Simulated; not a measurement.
# Li2HfO3: the cost of one run

Program: an electronic-structure code. Level of theory: DFT PBE, scalar-relativistic, plane waves, PAW. These are calculated values, not measurements.

## (1) The system as given

Symmetry: Immm, No. 71, orthorhombic system. The conventional cell has a = 4.274 Å, b = 4.437 Å, c = 8.444 Å, α = 90.00°, β = 90.00°, γ = 90.00°. Li (site symmetry mmm) has 2 Hf at 2.14 Å and 2 Li at 2.22 Å as nearest neighbours. Li (site symmetry mmm) is surrounded by 4 O at 2.02 to 2.14 Å and 2 Li at 2.22 Å. Hf (site symmetry mmm) has 2 Li at 2.14 Å and 4 O at 2.20 to 2.22 Å as nearest neighbours. O (site symmetry mm2) is surrounded by 1 Li at 2.02 Å and 1 Hf at 2.20 Å. Around O (site symmetry mmm) lie 2 Li at 2.14 Å and 2 Hf at 2.22 Å.

Structure file:

```
CELL_PARAMETERS angstrom
-2.13716 2.21850 4.22207
2.13716 -2.21850 4.22207
2.13716 2.21850 -4.22207
ATOMIC_POSITIONS crystal
Li 0.50000 0.00000 0.50000
Li 0.00000 0.00000 0.00000
Hf 0.50000 0.50000 0.00000
O 0.23918 0.23918 0.00000
O 0.76082 0.76082 0.00000
O 0.00000 0.50000 0.50000
```

Recipe of the guess: random cell by space group and Wyckoff sites (Immm, No. 71). Lengths come from tabulated atomic sizes and are only a guess.

## (2) A first look at the guess

input.yaml reads:

```yaml
crystal:
  lattice:
    - [-2.13716001, 2.21850206, 4.22207075]
    - [2.13716001, -2.21850206, 4.22207075]
    - [2.13716001, 2.21850206, -4.22207075]
  atoms:
    - { symbol: Li, position: [0.5, 0.0, 0.5] }
    - { symbol: Li, position: [0.0, 0.0, 0.0] }
    - { symbol: Hf, position: [0.5, 0.5, 0.0] }
    - { symbol: O, position: [0.23918473, 0.23918473, 0.0] }
    - { symbol: O, position: [0.76081527, 0.76081527, 0.0] }
    - { symbol: O, position: [0.0, 0.5, 0.5] }
basis:
  ecutwfc: 420
kpoints:
  mp_grid: { grid: [6, 6, 6] }
hamiltonian:
  xc: pbe
scf:
  occupations: { method: gaussian, width: 0.1 }
  lower_state_search: "off"
output:
  forces: true
  stress: true
  eigenvalues: true
```

The run is started by

```
> dft run input.yaml --threads 1 --pin off --max-ram 2560MiB --backend cpu --events-out ev --progress --plain --runs-dir out
```

Q: Estimate wall time and peak memory on 1 thread of Intel Xeon 6975P-C (Granite Rapids), shared host.

About 3.8 s, with a peak of 0.43 GiB.
